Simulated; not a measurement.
# Bi2Pd: a trial structure relaxed

Aim: relax Bi2Pd from this start, AlB2 type (P6/mmm, No. 191), and see where it ends.

Computed with an electronic-structure code (DFT PBE, scalar-relativistic, plane waves, PAW, unless a step's input says otherwise).

### Step 1. Starting point

The structure is hexagonal, space group P6/mmm (No. 191). The conventional cell has a = 4.303 Å, b = 4.303 Å, c = 4.646 Å, α = 90.00°, β = 90.00°, γ = 120.00°. Around Bi (site symmetry -6m2) lie 3 Bi at 2.48 Å. Pd (site symmetry 6/mmm) has 12 Bi at 3.40 Å as nearest neighbours.

Structure file:

```cif
data_structure
_symmetry_space_group_name_H-M 'P6/mmm'
_symmetry_Int_Tables_number 191
_cell_length_a 4.3026
_cell_length_b 4.3026
_cell_length_c 4.6456
_cell_angle_alpha 90.000
_cell_angle_beta 90.000
_cell_angle_gamma 120.000
_cell_volume 74.48
loop_
_atom_site_label
_atom_site_type_symbol
_atom_site_symmetry_multiplicity
_atom_site_Wyckoff_symbol
_atom_site_fract_x
_atom_site_fract_y
_atom_site_fract_z
_atom_site_occupancy
Bi1 Bi 2 d 0.33333 0.66667 0.50000 1
Pd1 Pd 1 a 0.00000 0.00000 0.00000 1
```

### Step 2. Quick check of gap, pressure and forces

input.yaml

```yaml
crystal:
  lattice:
    - [4.3025811086, 0.0, 0.0]
    - [-2.1512905543, 3.7261445419, 0.0]
    - [0.0, 0.0, 4.6456440541]
  atoms:
    - { symbol: Bi, position: [0.3333333333, 0.6666666667, 0.5] }
    - { symbol: Bi, position: [0.6666666667, 0.3333333333, 0.5] }
    - { symbol: Pd, position: [0.0, 0.0, 0.0] }
basis:
  ecutwfc: 420
kpoints:
  mp_grid: { grid: [6, 6, 4] }
hamiltonian:
  xc: pbe
scf:
  occupations: { method: gaussian, width: 0.1 }
  lower_state_search: "off"
output:
  forces: true
  stress: true
  eigenvalues: true
```

Command:

```bash
$ dft run input.yaml --threads 1 --pin off --max-ram 2560MiB --backend cpu --events-out ev --progress --plain --runs-dir out
```

Standard output, cut to the lines that bear on the results:

```text
Warning: RAYON_NUM_THREADS=1 ignored (pool sized by the plan → 1); use --threads N
[...]
Pseudopotentials: kind: paw
Pseudopotential: Bi, paw, valence charge 15, recommended cutoff 420 eV (normal), Bi.paw
Pseudopotential: Pd, paw, valence charge 18, recommended cutoff 420 eV (normal), Pd.paw
Functional definition: PBE
[...]
Crystal: 3 atoms, lattice volume = 74.479 Å³
Basis set: ecut = 420 eV, 1473 PW (Γ), exchange–correlation on 60×60×64 points (8 copies of the dense FFT grid, shifted against one another)
Bands: 29, of which v1, the nominal top of the filled ones, is band 24 counted from 1 (23 counted from 0)
Symmetry: 24 space group operations
Space group: P6/mmm (ITA 191), of the structure as read, at distance tolerance 4.2e-5 Å
[...]
SCF iter   6: F=-31759.610604 eV  HF=-31759.610604 eV  |F-HF|=6.13e-9  |Δ(HF+E_count)|=   1.98e-7  Δρ=4.92e-6  dr2=2.22e-8  ethr=2.08e-10  ⟨swp⟩=8.4  Hψ=3097  notcnv=0
[...]
SCF converged after 6 iterations
Free energy (F): -31759.610604 eV
[...]
E sigma→0 (E₀):  -31759.606366 eV
Entropy (-TS):   -0.008475 eV (-2.825 meV/atom)
Fermi energy:    13.946892 eV
[...]
--- Forces (eV/Å), atoms counted from 1 ---
  atom   1  Bi     0.00000000    -0.00000000     0.00000000
  atom   2  Bi     0.00000000     0.00000000     0.00000000
  atom   3  Pd    -0.00000000    -0.00000000     0.00000000
[...]
--- Stress (GPa, compression-positive) ---
       60.484375       0.000000       0.000000
        0.000000      60.484375       0.000000
        0.000000       0.000000      -8.389490
  P = ⅓ Tr σ = 37.5264 GPa (375.264 kbar)
--- Band table (eV; the first three rows and the last of 21) ---
[...]
```

Run time: 1.2 s. Hardware: 1 thread of Intel Xeon 6975P-C (Granite Rapids), shared host; peak memory 0.37 GiB.

From the probe: pressure 37.5 GPa, largest force 0.00 eV/Å, gap on this mesh none (metal). With stress or forces this large, a rough relaxation on a coarse mesh goes ahead of the careful one.

### Step 3. Coarse relaxation

input.yaml: that of step 2 with these lines changed.

```diff
@@ -22 +22,6 @@
   eigenvalues: true
+relax:
+  adjacent_minimum: "off"
+  f_tol: 0.04
+  max_steps: 70
+  cell: { stress_tol: 0.4 }
```

Command:

```bash
$ dft run input.yaml --threads 1 --pin off --max-ram 2560MiB --backend cpu --events-out ev --progress --plain --runs-dir out
```

Standard output:

```text
Warning: RAYON_NUM_THREADS=1 ignored (pool sized by the plan → 1); use --threads N
Engine: dft, x86_64-unknown-linux-gnu
Pseudopotentials: kind: paw
Pseudopotential: Bi, paw, valence charge 15, recommended cutoff 420 eV (normal), Bi.paw
Pseudopotential: Pd, paw, valence charge 18, recommended cutoff 420 eV (normal), Pd.paw
Functional definition: PBE
  parameter kappa = 0.804
  parameter beta = 0.06672455060314922
  exchange = pbe_x(kappa = kappa, mu = beta*pi^2/3)
  correlation = pbe_c(beta = beta)
Crystal: 3 atoms, lattice volume = 74.479 Å³
Basis set: ecut = 420 eV, 1473 PW (Γ), exchange–correlation on 60×60×64 points (8 copies of the dense FFT grid, shifted against one another)
Bands: 29, of which v1, the nominal top of the filled ones, is band 24 counted from 1 (23 counted from 0)
Symmetry: 24 space group operations
Space group: P6/mmm (ITA 191), of the structure as read, at distance tolerance 4.2e-5 Å
k-points: 21 of 144
Non-local potential: Bi, projectors of the file, l = 0: 2, l = 1: 2, l = 2: 2, l = 3: 2
Non-local potential: Pd, projectors of the file, l = 0: 2, l = 1: 2, l = 2: 2, l = 3: 1
PAW form: soft (Blöchl's): semilocal exchange-correlation on the pseudo side does not see the compensation charge
PAW one-centre angular grid: Bi, 590 points (default); XC on 64 Gauss nodes
PAW one-centre angular grid: Pd, 590 points (default); XC on 64 Gauss nodes
Initial density: superposition of atomic densities (neutral atoms: chi_scale 0, normalization atom), corrected by the library's trained network
Initial wavefunctions: pseudopotential atomic-orbital guess
Functional: x = pbe(κ = 0.804, μ = 0.2195149727645171), c = pbe(β = 0.06672455060314922)
SCF iter   1: F=—  HF=-31759.610883 eV  |F-HF|=—  |Δ(HF+E_count)|=         —  Δρ=5.17e-3  dr2=1.44e-2  ethr=1.77e-3  ⟨swp⟩=7.0  Hψ=2685  notcnv=0
preconditioner: auto → Resta (q_TF=auto, 2.536 Å⁻¹)  ε∞=3.4  [insulator: Δε(μ)=0.130 eV  Ē_g=17.699 eV  σ=0.100 eV  W_gap=0.64  n_scr=20 (ndim 8)  ℏωp=27.2 eV  f_vac=0.000  D(μ)=1.44/eV (n_scr^D=8)  ε∞_Penn≈3.4]
SCF iter   2: F=—  HF=-31759.610850 eV  |F-HF|=—  |Δ(HF+E_count)|=   3.22e-5  Δρ=2.34e-3  dr2=2.28e-3  ethr=3.01e-5  ⟨swp⟩=2.6  Hψ=1162  notcnv=0
SCF iter   3: F=—  HF=-31759.610590 eV  |F-HF|=—  |Δ(HF+E_count)|=   2.61e-4  Δρ=4.41e-4  dr2=1.37e-4  ethr=4.75e-6  ⟨swp⟩=2.2  Hψ=799  notcnv=0
SCF iter   4: F=—  HF=-31759.610600 eV  |F-HF|=—  |Δ(HF+E_count)|=   1.05e-5  Δρ=1.01e-4  dr2=8.74e-6  ethr=2.85e-7  ⟨swp⟩=2.1  Hψ=776  notcnv=0
SCF iter   5: F=—  HF=-31759.610604 eV  |F-HF|=—  |Δ(HF+E_count)|=   3.71e-6  Δρ=2.17e-5  dr2=3.00e-7  ethr=1.82e-8  ⟨swp⟩=2.0  Hψ=810  notcnv=0
SCF iter   6: F=-31759.610604 eV  HF=-31759.610604 eV  |F-HF|=6.13e-9  |Δ(HF+E_count)|=   1.98e-7  Δρ=4.92e-6  dr2=2.22e-8  ethr=2.08e-10  ⟨swp⟩=8.4  Hψ=3097  notcnv=0
SCF 1 converged in 6 iterations: F = -31759.610604 eV  dr2 = 2.22e-8
relax step   1: F+E_penalty+E_count = -31759.61060401 eV  Δ(F+E_penalty+E_count) = +0.000e0 eV  max|allowed force component| = 8.882e-16 eV/Å  Δτ_max = 0.0000 Å  P = +37.526 GPa  Ω = 74.479 Å³  (6 SCF iters, dr2 threshold 1.00e-7 eV, accepted)
Crystal: 3 atoms, lattice volume = 81.171 Å³
Basis set: ecut = 420 eV, 1605 PW (Γ), exchange–correlation on 60×60×64 points (8 copies of the dense FFT grid, shifted against one another)
Initial density: handed on by an earlier stage of this run
Initial wavefunctions: those handed on with the density
iter 1 solved again at ethr=1.13e-4 eV; its pass at ethr=3.10e-3 eV (dr2=5.41e-2 eV) is discarded
SCF iter   1: F=—  HF=-31761.847551 eV  |F-HF|=—  |Δ(HF+E_count)|=         —  Δρ=6.45e-3  dr2=5.42e-2  ethr=1.13e-4  ⟨swp⟩=1.0  Hψ=3748  notcnv=0
preconditioner: auto → Kerker (q_TF=auto, 2.500 Å⁻¹)  [metal: Δε(μ)=0.073 eV  Ē_g=17.193 eV  σ=0.100 eV  W_gap=0.37  n_scr=20 (ndim 8)  ℏωp=26.1 eV  f_vac=0.000  D(μ)=1.64/eV (n_scr^D=8)]
SCF iter   2: F=—  HF=-31761.840053 eV  |F-HF|=—  |Δ(HF+E_count)|=   7.50e-3  Δρ=3.19e-3  dr2=1.34e-2  ethr=1.13e-4  ⟨swp⟩=1.2  Hψ=614  notcnv=0
SCF iter   3: F=—  HF=-31761.837517 eV  |F-HF|=—  |Δ(HF+E_count)|=   2.54e-3  Δρ=8.39e-4  dr2=1.24e-3  ethr=2.78e-5  ⟨swp⟩=1.4  Hψ=630  notcnv=0
SCF iter   4: F=—  HF=-31761.837396 eV  |F-HF|=—  |Δ(HF+E_count)|=   1.21e-4  Δρ=3.00e-4  dr2=1.78e-4  ethr=2.57e-6  ⟨swp⟩=2.0  Hψ=693  notcnv=0
SCF iter   5: F=—  HF=-31761.837406 eV  |F-HF|=—  |Δ(HF+E_count)|=   1.02e-5  Δρ=1.04e-4  dr2=1.93e-5  ethr=3.71e-7  ⟨swp⟩=2.0  Hψ=773  notcnv=0
SCF iter   6: F=—  HF=-31761.837404 eV  |F-HF|=—  |Δ(HF+E_count)|=   1.94e-6  Δρ=3.42e-5  dr2=1.87e-6  ethr=4.01e-8  ⟨swp⟩=2.0  Hψ=811  notcnv=0
SCF iter   7: F=-31761.837404 eV  HF=-31761.837404 eV  |F-HF|=3.24e-10  |Δ(HF+E_count)|=   1.57e-7  Δρ=6.25e-6  dr2=3.34e-8  ethr=6.25e-10  ⟨swp⟩=6.2  Hψ=2705  notcnv=0
SCF 2 converged in 7 iterations: F = -31761.837404 eV  dr2 = 3.34e-8
relax step   2: F+E_penalty+E_count = -31761.83740362 eV  Δ(F+E_penalty+E_count) = -2.227e0 eV  max|allowed force component| = 5.921e-16 eV/Å  Δτ_max = 0.0000 Å  P = +20.563 GPa  Ω = 81.171 Å³  energy of the carried Pulay correction = -2.281e-3 eV  (7 SCF iters, dr2 threshold 3.00e-7 eV, accepted)
Crystal: 3 atoms, lattice volume = 85.979 Å³
Basis set: ecut = 420 eV, 1701 PW (Γ), exchange–correlation on 60×60×64 points (8 copies of the dense FFT grid, shifted against one another)
iter 1 solved again at ethr=8.28e-5 eV; its pass at ethr=3.10e-3 eV (dr2=3.97e-2 eV) is discarded
SCF iter   1: F=—  HF=-31763.255156 eV  |F-HF|=—  |Δ(HF+E_count)|=         —  Δρ=4.96e-3  dr2=3.96e-2  ethr=8.28e-5  ⟨swp⟩=1.0  Hψ=3865  notcnv=0
preconditioner: auto → Kerker (q_TF=auto, 2.476 Å⁻¹)  [metal: Δε(μ)=0.051 eV  Ē_g=16.805 eV  σ=0.100 eV  W_gap=0.28  n_scr=20 (ndim 8)  ℏωp=25.3 eV  f_vac=0.000  D(μ)=1.83/eV (n_scr^D=8)]
SCF iter   2: F=—  HF=-31763.250524 eV  |F-HF|=—  |Δ(HF+E_count)|=   4.63e-3  Δρ=2.59e-3  dr2=1.15e-2  ethr=8.26e-5  ⟨swp⟩=1.0  Hψ=611  notcnv=0
SCF iter   3: F=—  HF=-31763.248756 eV  |F-HF|=—  |Δ(HF+E_count)|=   1.77e-3  Δρ=5.69e-4  dr2=7.51e-4  ethr=2.39e-5  ⟨swp⟩=1.4  Hψ=620  notcnv=0
SCF iter   4: F=—  HF=-31763.248729 eV  |F-HF|=—  |Δ(HF+E_count)|=   2.67e-5  Δρ=2.21e-4  dr2=9.33e-5  ethr=1.57e-6  ⟨swp⟩=2.0  Hψ=717  notcnv=0
SCF iter   5: F=—  HF=-31763.248747 eV  |F-HF|=—  |Δ(HF+E_count)|=   1.77e-5  Δρ=8.03e-5  dr2=1.19e-5  ethr=1.94e-7  ⟨swp⟩=2.0  Hψ=785  notcnv=0
SCF iter   6: F=—  HF=-31763.248746 eV  |F-HF|=—  |Δ(HF+E_count)|=   7.92e-7  Δρ=3.20e-5  dr2=1.72e-6  ethr=2.48e-8  ⟨swp⟩=2.0  Hψ=815  notcnv=0
SCF iter   7: F=-31763.248746 eV  HF=-31763.248746 eV  |F-HF|=8.00e-8  |Δ(HF+E_count)|=   2.44e-7  Δρ=7.71e-6  dr2=1.34e-7  ethr=6.25e-10  ⟨swp⟩=6.7  Hψ=2765  notcnv=0
SCF 3 converged in 7 iterations: F = -31763.248746 eV  dr2 = 1.34e-7
relax step   3: F+E_penalty+E_count = -31763.24874570 eV  Δ(F+E_penalty+E_count) = -1.411e0 eV  max|allowed force component| = 7.401e-16 eV/Å  Δτ_max = 0.0000 Å  P = +9.660 GPa  Ω = 85.979 Å³  energy of the carried Pulay correction = -3.893e-3 eV  (7 SCF iters, dr2 threshold 3.00e-7 eV, accepted)
[... from here on, the SCF cycles and remarks between the steps are left out ...]
relax step   4: F+E_penalty+E_count = -31764.00829367 eV  Δ(F+E_penalty+E_count) = -7.595e-1 eV  max|allowed force component| = 2.961e-16 eV/Å  Δτ_max = 0.0000 Å  P = +3.346 GPa  Ω = 87.726 Å³  energy of the carried Pulay correction = -4.581e-3 eV  (6 SCF iters, dr2 threshold 3.00e-7 eV, accepted)
relax step   5: F+E_penalty+E_count = -31764.37505109 eV  Δ(F+E_penalty+E_count) = -3.668e-1 eV  max|allowed force component| = 9.375e-16 eV/Å  Δτ_max = 0.0000 Å  P = +0.462 GPa  Ω = 86.687 Å³  energy of the carried Pulay correction = -4.429e-3 eV  (6 SCF iters, dr2 threshold 3.00e-7 eV, accepted)
relax step   6: F+E_penalty+E_count = -31764.66080166 eV  Δ(F+E_penalty+E_count) = -2.858e-1 eV  max|allowed force component| = 5.674e-16 eV/Å  Δτ_max = 0.0000 Å  P = -0.846 GPa  Ω = 83.951 Å³  energy of the carried Pulay correction = -3.746e-3 eV  (6 SCF iters, dr2 threshold 3.00e-7 eV, accepted)
relax step   7: F+E_penalty+E_count = -31764.94270007 eV  Δ(F+E_penalty+E_count) = -2.819e-1 eV  max|allowed force component| = 1.073e-15 eV/Å  Δτ_max = 0.0000 Å  P = -1.091 GPa  Ω = 80.585 Å³  energy of the carried Pulay correction = -2.829e-3 eV  (6 SCF iters, dr2 threshold 3.00e-7 eV, accepted)
relax step   8: F+E_penalty+E_count = -31765.06279555 eV  Δ(F+E_penalty+E_count) = -1.201e-1 eV  max|allowed force component| = 3.947e-16 eV/Å  Δτ_max = 0.0000 Å  P = +0.133 GPa  Ω = 76.684 Å³  energy of the carried Pulay correction = -1.681e-3 eV  (6 SCF iters, dr2 threshold 3.00e-7 eV, accepted)
relax step   9: F+E_penalty+E_count = -31765.06289463 eV  Δ(F+E_penalty+E_count) = -9.908e-5 eV  max|allowed force component| = 3.207e-16 eV/Å  Δτ_max = 0.0000 Å  P = -0.163 GPa  Ω = 77.025 Å³  energy of the carried Pulay correction = -1.789e-3 eV  (6 SCF iters, dr2 threshold 3.00e-7 eV, accepted)
relax step  10: F+E_penalty+E_count = -31765.20398808 eV  Δ(F+E_penalty+E_count) = -1.411e-1 eV  max|allowed force component| = 4.441e-16 eV/Å  Δτ_max = 0.0000 Å  P = +2.882 GPa  Ω = 77.025 Å³  stress off target by 4.33e0 GPa  SCF on the basis re-selected at this cell (its energy is not comparable with the rows above)  (7 SCF iters)
relax step  11: F+E_penalty+E_count = -31765.23579123 eV  Δ(F+E_penalty+E_count) = -3.180e-2 eV  max|allowed force component| = 2.961e-16 eV/Å  Δτ_max = 0.0000 Å  P = -1.357 GPa  Ω = 81.912 Å³  energy of the carried Pulay correction = -1.513e-3 eV  (6 SCF iters, dr2 threshold 3.00e-7 eV, accepted)
relax step  12: F+E_penalty+E_count = -31765.24478141 eV  Δ(F+E_penalty+E_count) = -8.990e-3 eV  max|allowed force component| = 3.701e-17 eV/Å  Δτ_max = 0.0000 Å  P = +0.100 GPa  Ω = 79.896 Å³  energy of the carried Pulay correction = -8.314e-4 eV  (6 SCF iters, dr2 threshold 3.00e-7 eV, accepted)
iter 1 solved again at ethr=4.93e-8 eV; its pass at ethr=3.10e-3 eV (dr2=2.37e-5 eV) is discarded
SCF iter   1: F=—  HF=-31765.244956 eV  |F-HF|=—  |Δ(HF+E_count)|=         —  Δρ=3.00e-4  dr2=1.94e-6  ethr=4.93e-8  ⟨swp⟩=4.0  Hψ=4356  notcnv=0
preconditioner: auto → Kerker (q_TF=auto, 2.506 Å⁻¹)  [metal: Δε(μ)=0.123 eV  Ē_g=16.668 eV  σ=0.100 eV  W_gap=0.50  n_scr=26 (ndim 8)  ℏωp=26.3 eV  f_vac=0.000  D(μ)=0.76/eV (n_scr^D=0)]
SCF iter   2: F=—  HF=-31765.245301 eV  |F-HF|=—  |Δ(HF+E_count)|=   3.44e-4  Δρ=1.52e-4  dr2=4.88e-7  ethr=4.03e-9  ⟨swp⟩=1.5  Hψ=649  notcnv=0
SCF iter   3: F=—  HF=-31765.245409 eV  |F-HF|=—  |Δ(HF+E_count)|=   1.08e-4  Δρ=6.65e-6  dr2=4.35e-9  ethr=1.02e-9  ⟨swp⟩=1.1  Hψ=611  notcnv=0
iter 4 did not close the SCF: its close was put off for the readings that it lacked (scf_convergence_deferred on its scf_iter line)
SCF iter   4: F=-31765.245409 eV  HF=-31765.245409 eV  |F-HF|=1.38e-10  |Δ(HF+E_count)|=   1.59e-7  Δρ=7.62e-7  dr2=1.98e-10  ethr=9.07e-12  ⟨swp⟩=2.0  Hψ=1100  notcnv=0
iter 5 did not close the SCF: its close was put off for the readings that it lacked (scf_convergence_deferred on its scf_iter line)
SCF iter   5: F=-31765.245409 eV  HF=-31765.245409 eV  |F-HF|=1.60e-10  |Δ(HF+E_count)|=  3.27e-11  Δρ=2.63e-7  dr2=3.75e-11  ethr=1.00e-12  ⟨swp⟩=1.0  Hψ=609  notcnv=0
SCF iter   6: F=-31765.245409 eV  HF=-31765.245409 eV  |F-HF|=7.28e-12  |Δ(HF+E_count)|=  1.71e-10  Δρ=6.66e-8  dr2=6.18e-12  ethr=1.00e-12  ⟨swp⟩=3.0  Hψ=1750  notcnv=0
SCF 13 converged in 6 iterations: F = -31765.245409 eV  dr2 = 6.18e-12
relax step  13: F+E_penalty+E_count = -31765.24540878 eV  Δ(F+E_penalty+E_count) = -6.274e-4 eV  max|allowed force component| = 7.012e-31 eV/Å  Δτ_max = 0.0000 Å  P = +0.080 GPa  Ω = 79.896 Å³  stress off target by 1.19e-1 GPa  SCF on the basis re-selected at this cell (its energy is not comparable with the rows above)  (6 SCF iters)
basis re-selected at this cell: Δ(F+E_penalty+E_count) = -6.274e-4 eV, ΔP = -0.019 GPa vs the last step (what re-selecting the basis moved, of the pressure what is left beyond the Pulay correction that the steps carried, after the strain that the cell walked since its last selection, with what the two solves' SCF thresholds leave and, on support functions, any second-order correction that the steps lacked; it is no measure of the basis error at this ecutwfc). This SCF's stress stands 1.19e-1 GPa from its target on what of the cell is left free (relax.cell.stress_tol is 4.00e-1 GPa) and its largest allowed force component is 7.01e-31 eV/Å (relax.f_tol is 4.00e-2 eV/Å): within both
SCF converged after 6 iterations
Free energy (F): -31765.245409 eV
Harris-Foulkes:  -31765.245409 eV  (|F-HF|=7.28e-12)
Internal energy: -31765.241606 eV  (E = F + TS)
E sigma→0 (E₀):  -31765.243507 eV
Entropy (-TS):   -0.003803 eV (-1.268 meV/atom)
Fermi energy:    12.779125 eV
--- Per-component energies (eV) ---
  E_band       = -394.817195
  E_kinetic    = 1119.370765
  E_local      = -5177.001873  (includes V_loc(G=0)·N_el)
  E_nonlocal   = 1339.875568
  E_hartree    = 1862.817555
  E_xc         = -470.659830
  E_vxc        = -499.092319  (∫ρ·V_xc dr)
  E_paw        = -25077.874485  (= ΣΔE_a)
  E_vpaw       = -903.603738  (= ΣTr[D̂ρ^β])
  E_aug_tail   = -0.000664  (compensation charges beyond the density's cutoff)
  E_ewald      = -5361.768641
  E_smearing   = -0.003803  (= −TS)
  E_closure    = 0.000000  (closes the sum)
  Σ components = -31765.245409   (vs F -31765.245409, Δ=0.00e0)
--- Forces (eV/Å), atoms counted from 1 ---
  atom   1  Bi     0.00000000     0.00000000     0.00000000
  atom   2  Bi     0.00000000     0.00000000     0.00000000
  atom   3  Pd    -0.00000000     0.00000000     0.00000000
  max |Σ_I F_I| component: 1.05e-30 eV/Å
--- Stress (GPa, compression-positive) ---
        0.119073       0.000000       0.000000
        0.000000       0.119073       0.000000
        0.000000       0.000000       0.002678
  P = ⅓ Tr σ = 0.0803 GPa (0.803 kbar)
--- Band table (eV; the first three rows and the last of 21) ---
  k-point 0: bands = ["-70.7732", "-36.5676", "-36.5676", "-36.4795", "-10.6182", "-10.4900", "-10.4900", "-10.4138", "-10.3853", "-10.3853", "-10.3234", "-10.3234", "-10.2747", "-10.2747", "-0.8673", "3.3523", "8.4851", "8.4851", "10.1697", "11.2711", "11.2711", "11.9659", "11.9659", "12.0982", "12.0982", "13.0140", "14.8468", "19.0317", "19.9050"]
  k-point 1: bands = ["-70.7726", "-36.5666", "-36.5666", "-36.4916", "-10.5101", "-10.4861", "-10.4861", "-10.4283", "-10.4283", "-10.3206", "-10.3206", "-10.3071", "-10.3071", "-10.2896", "-0.1757", "4.0185", "9.1986", "9.1986", "9.6430", "10.5088", "10.5088", "11.2740", "11.7641", "11.7641", "13.6269", "13.6269", "14.2472", "14.4307", "20.0281"]
  k-point 2: bands = ["-70.7720", "-36.5656", "-36.5656", "-36.5037", "-10.4815", "-10.4815", "-10.4714", "-10.4714", "-10.4022", "-10.3414", "-10.3414", "-10.3157", "-10.3157", "-10.1640", "0.8657", "5.0513", "6.9902", "10.1260", "10.1260", "10.7511", "10.7511", "10.7794", "10.7794", "11.2930", "11.9484", "15.9630", "16.0009", "16.0009", "17.3200"]
  k-point 20: bands = ["-70.7721", "-36.5656", "-36.5656", "-36.5037", "-10.6082", "-10.4884", "-10.4770", "-10.4770", "-10.4074", "-10.4074", "-10.3251", "-10.2019", "-10.2019", "-10.1779", "2.3844", "2.3844", "8.6863", "8.6863", "9.0666", "10.5026", "10.5026", "11.1094", "11.2002", "11.2002", "13.9839", "14.5293", "14.5293", "16.8820", "18.5881"]
--- Relaxed structure (11 steps of the walk, 11 accepted, 2 SCFs on fresh bases) ---
  F+E_penalty+E_count = -31765.24540878 eV   max|allowed force component| = 7.012e-31 eV/Å   (the final SCF, on the basis selected at the relaxed cell)
  cell:  # Å, volume = 79.8957 Å³
    - [5.270440344139019, -3.2953741056104556e-34, 0.0]
    - [-2.6352201720695096, 4.56433522715479, 0.0]
    - [0.0, 0.0, 3.3212319378778967]
  atoms:
    - { symbol: Bi, position: [0.3333333333333333, 0.6666666666666666, 0.49999999999999994] }
    - { symbol: Bi, position: [0.6666666666666666, 0.3333333333333333, 0.49999999999999994] }
    - { symbol: Pd, position: [-2.0084977547662685e-34, 2.067477439731965e-34, 0.0] }
```

Run time: 19 s. Hardware: 1 thread of Intel Xeon 6975P-C (Granite Rapids), shared host; peak memory 0.4 GiB.

Relaxation path:

| step | energy from step 1 (eV/cell) | largest force component (eV/Å) | pressure (GPa) | volume (Å³) |
| --- | --- | --- | --- | --- |
| 1 | 0.0000 | 0.0000 | 37.53 | 74.48 |
| 2 | -2.2268 | 0.0000 | 20.56 | 81.17 |
| 3 | -3.6381 | 0.0000 | 9.66 | 85.98 |
| 4 | -4.3977 | 0.0000 | 3.35 | 87.73 |
| 5 | -4.7644 | 0.0000 | 0.46 | 86.69 |
| 6 | -5.0502 | 0.0000 | -0.85 | 83.95 |
| 7 | -5.3321 | 0.0000 | -1.09 | 80.59 |
| 8 | -5.4522 | 0.0000 | 0.13 | 76.68 |
| 9 | -5.4523 | 0.0000 | -0.16 | 77.03 |
| 10 | -5.5934 | 0.0000 | 2.88 | 77.03 |
| 11 | -5.6252 | 0.0000 | -1.36 | 81.91 |
| 12 | -5.6342 | 0.0000 | 0.10 | 79.90 |
| 13 | -5.6348 | 0.0000 | 0.08 | 79.90 |

Step 1 is the start. Steps 10, 13 each repeat the geometry before them on a plane-wave basis chosen anew, so the energy can jump there without any move.

|  | before | after | change |
| --- | --- | --- | --- |
| a (Å) | 4.303 | 5.270 | +22.5 % |
| b (Å) | 4.303 | 5.270 | +22.5 % |
| c (Å) | 4.646 | 3.321 | -28.5 % |
| volume (Å³/atom) | 24.83 | 26.63 | +7.3 % |
| shortest distance (Å) | 2.484 | 3.043 | +22.5 % |
| space group (0.01 Å) | P6/mmm | P6/mmm | same |

Forces and stress were held to the start's 24 operations: a distortion of lower symmetry was not tested.

(Continued in part 2 of 3.)
